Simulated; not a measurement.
# C on a Al(001) slab cut from the P6_3/mmc phase: a line through an energy map

One line of a two-coordinate grid on C on a Al(001) slab cut from the P6_3/mmc phase (8 atoms of substrate and one adsorbate in a 1 × 1 cell): height of C9 above the plane of Al8 is varied, at position of C9 along the long diagonal of the hexagonal surface cell, from above Al8 = 0.55 Å.

Method: DFT PBE, scalar-relativistic, plane waves, PAW.

30 further runs of the same task are left out: 30 set aside as unsound or not needed.

### 1 Starting point

It takes space group Cm (No. 8, monoclinic). Conventional cell: a = 4.944 Å, b = 2.854 Å, c = 33.476 Å, α = 90.00°, β = 90.00°, γ = 90.00°. Al (site symmetry m) has 9 Al at 2.85 to 2.87 Å as nearest neighbours. Around Al (site symmetry m) lie 12 Al at 2.85 to 2.87 Å. Al (site symmetry m) is surrounded by 12 Al at 2.85 to 2.88 Å. Al (site symmetry m) is surrounded by 12 Al at 2.85 to 2.91 Å. Around Al (site symmetry m) lie 1 C at 1.49 Å. Only part of the 9 independent sites is listed.

Structure file:

```
Al C
1.0
     2.85432    0.00000    0.00000
    -1.42716    2.47192    0.00000
     0.00000    0.00000   33.47606
Al C
8 1
Direct
  0.33333 0.66667 0.11949
  0.00000 0.00000 0.18956
  0.66667 0.33333 0.25964
  0.00000 0.00000 0.32971
  0.33333 0.66667 0.39922
  0.00000 0.00000 0.46965
  0.66667 0.33333 0.54010
  0.00000 0.00000 0.61166
  0.11111 0.88889 0.65289
```

This is the geometry of the first run shown, built on a cell relaxed beforehand with the same method.

### 2 The scan

Atoms count from 1 in the order of the input.

C is moved along a line over the surface and along the normal, above a rigid substrate.

First coordinate, position of C9 along the long diagonal of the hexagonal surface cell, from above Al8: 9 values from 0.00 to 4.39 Å, periodic. Second coordinate, height of C9 above the plane of Al8: 8 values from 0.63 to 3.73 Å.

Nothing else is relaxed. Points are written as (first, second).

### 3 The run at (0.55 Å, 1.38 Å)

A dipole layer in the vacuum cancels the field that periodic copies would set up if the slab's two faces differ.

The input, input.yaml:

```yaml
crystal:
  lattice:
    - [2.854322333, 0.0, 0.0]
    - [-1.4271611665, 2.471915651, 0.0]
    - [0.0, 0.0, 33.4760593533]
  atoms:
    - { symbol: Al, position: [0.3333333333, 0.6666666667, 0.119488377] }
    - { symbol: Al, position: [0.0, 0.0, 0.1895622803] }
    - { symbol: Al, position: [0.6666666667, 0.3333333333, 0.2596361837] }
    - { symbol: Al, position: [0.0, 0.0, 0.3297100869] }
    - { symbol: Al, position: [0.3333333333, 0.6666666667, 0.3992195594] }
    - { symbol: Al, position: [0.0, 0.0, 0.469653648] }
    - { symbol: Al, position: [0.6666666667, 0.3333333333, 0.540099681] }
    - { symbol: Al, position: [0.0, 0.0, 0.6116627748] }
    - { symbol: C, position: [0.1111111111, -0.1111111111, 0.6528862649] }
basis:
  ecutwfc: 420
kpoints:
  mp_grid: { grid: [9, 9, 1] }
hamiltonian:
  xc: pbe
scf:
  occupations: { method: gaussian, width: 0.1 }
output:
  forces: true
  eigenvalues: true
efield:
  axis: 3
  dipole_correction: true
  ramp_width: 0.04
```

Started as:

```bash
$ dft run input.yaml --threads 1 --pin off --max-ram 3072MiB --backend cpu --events-out ev --progress --plain --runs-dir out
```

The program printed (excerpt; [...] marks lines left out):

```text
Warning: RAYON_NUM_THREADS=1 ignored (pool sized by the plan → 1); use --threads N
[...]
Pseudopotentials: kind: paw
Pseudopotential: Al, paw, valence charge 3, recommended cutoff 420 eV (normal), Al.paw
Pseudopotential: C, paw, valence charge 4, recommended cutoff 420 eV (normal), C.paw
Functional definition: PBE
[...]
Crystal: 9 atoms, lattice volume = 236.195 Å³
Basis set: ecut = 420 eV, 4623 PW (Γ), exchange–correlation on 40×40×450 points (8 copies of the dense FFT grid, shifted against one another)
Bands: 23, of which v1, the nominal top of the filled ones, is band 14 counted from 1 (13 counted from 0)
Symmetry: 2 space group operations
Space group: Cm (ITA 8), of the structure as read, at distance tolerance 6.2e-5 Å
k-points: 25 of 81 (time reversal used)
[...]
SCF iter   1: F=—  HF=-4542.661577 eV  |F-HF|=—  |Δ(HF+E_count)|=         —  Δρ=2.41e-2  dr2=4.70e1  ethr=1.77e-3  p=-0.187 e·Å  D=-1.44e-1 V/Å  ΔV_dip=4.81 eV  dr2_dipole=4.12e1  V_vac-E_F(+/−)=8.54/3.74 eV  ⟨swp⟩=9.9  Hψ=4288  notcnv=0  defer=2
[...]
SCF iter   9: F=-4542.212748 eV  HF=-4542.212748 eV  |F-HF|=4.38e-9  |Δ(HF+E_count)|=   4.14e-8  Δρ=1.01e-6  dr2=6.00e-9  ethr=3.01e-10  p=-0.132 e·Å  D=-1.01e-1 V/Å  ΔV_dip=3.39 eV  dr2_dipole=1.75e-9  V_vac-E_F(+/−)=7.47/4.08 eV  ⟨swp⟩=4.6  Hψ=2299  notcnv=0
[...]
SCF converged after 9 iterations
Free energy (F): -4542.212748 eV
[...]
E sigma→0 (E₀):  -4542.202488 eV
Entropy (-TS):   -0.020522 eV (-2.280 meV/atom)
Fermi energy:    2.278670 eV
Dipole field:    D = -0.101255 V/Å  (p = -0.132168 e·Å, saw-weighted, corrected)
Work function:   Φ+ = 7.4715 eV   Φ− = 4.0819 eV
Levels:          The Fermi level and band energies are counted from a zero that moves with the ramp; work functions are not
[...]
--- Forces (eV/Å), atoms counted from 1 ---
  atom   1  Al     0.00030640    -0.00017690    -0.08016545
  atom   2  Al     0.00717598    -0.00414305     0.02997421
  atom   3  Al    -0.00479440     0.00276805    -0.01224909
  atom   4  Al     0.01056474    -0.00609955    -0.07268922
  atom   5  Al    -0.01491854     0.00861322     0.20663124
  atom   6  Al     0.02287497    -0.01320687    -0.13915250
  atom   7  Al    -0.00395815     0.00228524     0.05478005
  atom   8  Al    -7.07829792     4.08665721   -17.33041893
[...]
--- Band table (eV; the first three rows and the last of 25) ---
  k-point 0: bands = ["-10.2716", "-8.7319", "-8.3717", "-7.8509", "-7.0762", "-6.1666", "-5.0795", "-3.8461", "-2.4806", "-1.0862", "0.3012", "1.5805", "3.0267", "4.2955", "4.5300", "4.9379", "6.0646", "7.0326", "8.0864", "9.2238", "9.5368", "10.4889", "11.3867"]
[...]
```

Wall time 15 s (1 thread of Arm Neoverse V1, shared host); peak memory 0.41 GiB.

This gives work function 7.47 eV (top face), 4.08 eV (bottom face); dipole along +c -0.132 e·Å per cell.

### 4 Point (0.55 Å, 1.76 Å)

Changes to input.yaml since step 3:

```diff
@@ -14,3 +14,3 @@
     - { symbol: Al, position: [0.0, 0.0, 0.6116627748] }
-    - { symbol: C, position: [0.1111111111, -0.1111111111, 0.6528862649] }
+    - { symbol: C, position: [0.1111111111, -0.1111111111, 0.6642376607] }
 basis:
```

Started as:

```bash
$ dft run input.yaml --threads 1 --pin off --max-ram 3072MiB --backend cpu --events-out ev --progress --plain --runs-dir out
```

The program printed (excerpt; [...] marks lines left out):

```text
Warning: RAYON_NUM_THREADS=1 ignored (pool sized by the plan → 1); use --threads N
[...]
[... 4 set-up lines as earlier in the session ...]
[...]
Crystal: 9 atoms, lattice volume = 236.195 Å³
Basis set: ecut = 420 eV, 4623 PW (Γ), exchange–correlation on 40×40×450 points (8 copies of the dense FFT grid, shifted against one another)
Bands: 23, of which v1, the nominal top of the filled ones, is band 14 counted from 1 (13 counted from 0)
[... 2 set-up lines as earlier in the session ...]
k-points: 25 of 81 (time reversal used)
[...]
SCF converged after 7 iterations
Free energy (F): -4545.230114 eV
[...]
E sigma→0 (E₀):  -4545.218694 eV
Entropy (-TS):   -0.022839 eV (-2.538 meV/atom)
Fermi energy:    2.305559 eV
Dipole field:    D = -0.098671 V/Å  (p = -0.128795 e·Å, saw-weighted, corrected)
Work function:   Φ+ = 7.4450 eV   Φ− = 4.1419 eV
Levels:          The Fermi level and band energies are counted from a zero that moves with the ramp; work functions are not
[...]
--- Forces (eV/Å), atoms counted from 1 ---
  atom   1  Al    -0.00080006     0.00046191    -0.12337356
  atom   2  Al     0.01227611    -0.00708761     0.00589432
  atom   3  Al    -0.00138517     0.00079973     0.02040876
  atom   4  Al     0.00981913    -0.00566908    -0.04195931
  atom   5  Al    -0.00730216     0.00421590     0.18647651
  atom   6  Al    -0.00441045     0.00254637    -0.12763486
  atom   7  Al     0.01123198    -0.00648479     0.12759856
  atom   8  Al    -1.09309299     0.63109753    -1.96664597
[...]
--- Band table (eV; the first three rows and the last of 25) ---
[... band rows left out ...]
[...]
```

Run time: 12 s. Hardware: 1 thread of Arm Neoverse V1, shared host; peak memory 0.41 GiB.

This gives work function 7.45 eV (top face), 4.14 eV (bottom face); dipole along +c -0.129 e·Å per cell.

### 5 Point (0.55 Å, 2.53 Å)

Changes to input.yaml since step 4:

```diff
@@ -14,3 +14,3 @@
     - { symbol: Al, position: [0.0, 0.0, 0.6116627748] }
-    - { symbol: C, position: [0.1111111111, -0.1111111111, 0.6642376607] }
+    - { symbol: C, position: [0.1111111111, -0.1111111111, 0.6872391732] }
 basis:
```

Started as:

```bash
$ dft run input.yaml --threads 1 --pin off --max-ram 3072MiB --backend cpu --events-out ev --progress --plain --runs-dir out
```

The program printed (excerpt; [...] marks lines left out):

```text
Warning: RAYON_NUM_THREADS=1 ignored (pool sized by the plan → 1); use --threads N
[...]
[... 4 set-up lines as earlier in the session ...]
[...]
Crystal: 9 atoms, lattice volume = 236.195 Å³
Basis set: ecut = 420 eV, 4623 PW (Γ), exchange–correlation on 40×40×450 points (8 copies of the dense FFT grid, shifted against one another)
Bands: 23, of which v1, the nominal top of the filled ones, is band 14 counted from 1 (13 counted from 0)
[... 2 set-up lines as earlier in the session ...]
k-points: 25 of 81 (time reversal used)
[...]
SCF converged after 12 iterations
Free energy (F): -4544.470004 eV
[...]
E sigma→0 (E₀):  -4544.457002 eV
Entropy (-TS):   -0.026005 eV (-2.889 meV/atom)
Fermi energy:    2.613112 eV
Dipole field:    D = -0.073616 V/Å  (p = -0.096091 e·Å, saw-weighted, corrected)
Work function:   Φ+ = 6.4808 eV   Φ− = 4.0164 eV
Levels:          The Fermi level and band energies are counted from a zero that moves with the ramp; work functions are not
[...]
--- Forces (eV/Å), atoms counted from 1 ---
  atom   1  Al     0.00321829    -0.00185808    -0.06375040
  atom   2  Al    -0.00014936     0.00008623     0.04190750
  atom   3  Al     0.00142735    -0.00082408     0.00382967
  atom   4  Al     0.01166836    -0.00673673    -0.06514203
  atom   5  Al     0.00085156    -0.00049165     0.19552925
  atom   6  Al    -0.02709936     0.01564582    -0.10021204
  atom   7  Al     0.01150428    -0.00664200     0.04575620
  atom   8  Al     0.09175288    -0.05297355     1.47234821
[...]
--- Band table (eV; the first three rows and the last of 25) ---
[... band rows left out ...]
[...]
```

It took 14 s on 1 thread of Arm Neoverse V1, shared host; peak memory 0.41 GiB.

From the log: work function 6.48 eV (top face), 4.02 eV (bottom face); dipole along +c -0.096 e·Å per cell.

### 6 Grid point (0.55 Å, 3.03 Å)

Changes to input.yaml since step 5:

```diff
@@ -14,3 +14,3 @@
     - { symbol: Al, position: [0.0, 0.0, 0.6116627748] }
-    - { symbol: C, position: [0.1111111111, -0.1111111111, 0.6872391732] }
+    - { symbol: C, position: [0.1111111111, -0.1111111111, 0.7021752204] }
 basis:
```

Started as:

```bash
$ dft run input.yaml --threads 1 --pin off --max-ram 3072MiB --backend cpu --events-out ev --progress --plain --runs-dir out
```

The program printed (excerpt; [...] marks lines left out):

```text
Warning: RAYON_NUM_THREADS=1 ignored (pool sized by the plan → 1); use --threads N
[...]
[... 4 set-up lines as earlier in the session ...]
[...]
Crystal: 9 atoms, lattice volume = 236.195 Å³
Basis set: ecut = 420 eV, 4623 PW (Γ), exchange–correlation on 40×40×450 points (8 copies of the dense FFT grid, shifted against one another)
Bands: 23, of which v1, the nominal top of the filled ones, is band 14 counted from 1 (13 counted from 0)
[... 2 set-up lines as earlier in the session ...]
k-points: 25 of 81 (time reversal used)
[...]
SCF converged after 10 iterations
Free energy (F): -4543.865078 eV
[...]
E sigma→0 (E₀):  -4543.849187 eV
Entropy (-TS):   -0.031783 eV (-3.531 meV/atom)
Fermi energy:    2.722125 eV
Dipole field:    D = -0.063223 V/Å  (p = -0.082525 e·Å, saw-weighted, corrected)
Work function:   Φ+ = 6.1148 eV   Φ− = 3.9983 eV
Levels:          The Fermi level and band energies are counted from a zero that moves with the ramp; work functions are not
[...]
--- Forces (eV/Å), atoms counted from 1 ---
  atom   1  Al     0.00246184    -0.00142135    -0.04461753
  atom   2  Al    -0.00039359     0.00022724     0.05646282
  atom   3  Al    -0.00005032     0.00002906     0.00406019
  atom   4  Al     0.00578667    -0.00334094    -0.09806278
  atom   5  Al     0.00132061    -0.00076246     0.18315911
  atom   6  Al    -0.01228409     0.00709222    -0.06397131
  atom   7  Al     0.00502062    -0.00289866    -0.02120008
  atom   8  Al     0.04126526    -0.02382451     0.84706970
[...]
--- Band table (eV; the first three rows and the last of 25) ---
[... band rows left out ...]
[...]
```

Run time: 14 s. Hardware: 1 thread of Arm Neoverse V1, shared host; peak memory 0.41 GiB.

Read from this run: work function 6.11 eV (top face), 4.00 eV (bottom face); dipole along +c -0.083 e·Å per cell.

### 7 Point (0.55 Å, 3.73 Å)

Changes to input.yaml since step 6:

```diff
@@ -14,3 +14,3 @@
     - { symbol: Al, position: [0.0, 0.0, 0.6116627748] }
-    - { symbol: C, position: [0.1111111111, -0.1111111111, 0.7021752204] }
+    - { symbol: C, position: [0.1111111111, -0.1111111111, 0.7230856863] }
 basis:
```

Started as:

```bash
$ dft run input.yaml --threads 1 --pin off --max-ram 3072MiB --backend cpu --events-out ev --progress --plain --runs-dir out
```

The program printed (excerpt; [...] marks lines left out):

```text
Warning: RAYON_NUM_THREADS=1 ignored (pool sized by the plan → 1); use --threads N
[...]
[... 4 set-up lines as earlier in the session ...]
[...]
Crystal: 9 atoms, lattice volume = 236.195 Å³
Basis set: ecut = 420 eV, 4623 PW (Γ), exchange–correlation on 40×40×450 points (8 copies of the dense FFT grid, shifted against one another)
Bands: 23, of which v1, the nominal top of the filled ones, is band 14 counted from 1 (13 counted from 0)
[... 2 set-up lines as earlier in the session ...]
k-points: 25 of 81 (time reversal used)
[...]
SCF converged after 9 iterations
Free energy (F): -4543.514602 eV
[...]
E sigma→0 (E₀):  -4543.498611 eV
Entropy (-TS):   -0.031982 eV (-3.554 meV/atom)
Fermi energy:    2.715174 eV
Dipole field:    D = -0.060193 V/Å  (p = -0.078570 e·Å, saw-weighted, corrected)
Work function:   Φ+ = 6.0948 eV   Φ− = 4.0797 eV
Levels:          The Fermi level and band energies are counted from a zero that moves with the ramp; work functions are not
[...]
--- Forces (eV/Å), atoms counted from 1 ---
  atom   1  Al     0.00047783    -0.00027588    -0.07764384
  atom   2  Al    -0.00046143     0.00026640     0.03665685
  atom   3  Al     0.00004505    -0.00002601     0.01034301
  atom   4  Al     0.00140905    -0.00081351    -0.12512501
  atom   5  Al    -0.00033572     0.00019383     0.17552201
  atom   6  Al    -0.00243290     0.00140463    -0.03856193
  atom   7  Al     0.00079112    -0.00045675    -0.00741581
  atom   8  Al     0.00578223    -0.00333837     0.28702541
[...]
--- Band table (eV; the first three rows and the last of 25) ---
[... band rows left out ...]
[...]
```

Wall time 12 s (1 thread of Arm Neoverse V1, shared host); peak memory 0.41 GiB.

From the log: work function 6.09 eV (top face), 4.08 eV (bottom face); dipole along +c -0.079 e·Å per cell.

### 8 What came out

| height of C9 above the plane of Al8 (Å) | step | energy (eV) | slope (eV per Å) | work function of the top face (eV) | dipole moment (e·Å) |
| --- | --- | --- | --- | --- | --- |
| 1.38 | 3 | 3.02 | −17.3 | 7.47 | −0.132 |
| 1.76 | 4 | 0.00 | −1.9 | 7.45 | −0.129 |
| 2.13 | – | 0.11 | 1.5 | 7.05 | −0.114 |
| 2.53 | 5 | 0.76 | 1.5 | 6.48 | −0.096 |
| 3.03 | 6 | 1.37 | 0.9 | 6.11 | −0.083 |
| 3.73 | 7 | 1.72 | 0.3 | 6.09 | −0.079 |

Energies count from the lowest point of the line. Rows without a step come from runs not printed here or follow by symmetry. Slopes come from the forces (and the stress, where the cell changes), not from differences of energies.

In words: The lowest point of the line is at 1.76 Å. The highest point computed, at 1.38 Å, lies 3.02 eV above the lowest. This is one cut through a surface in two coordinates; the map's lowest point lies off it. The host is rigid and the atom is kept to this plane, so wells and barriers of the map are not those of diffusion. The runs have no spin polarisation; an open-shell atom or a torn bond's fragment regains its moment more than about 2.3 Å from its partners, so points where that holds lie too high, by up to some tenths of an eV; an intact closed-shell molecule is not affected. Where forces pass 15 eV/Å atoms stand far too close, the PAW spheres overlap strongly and those numbers are rough.
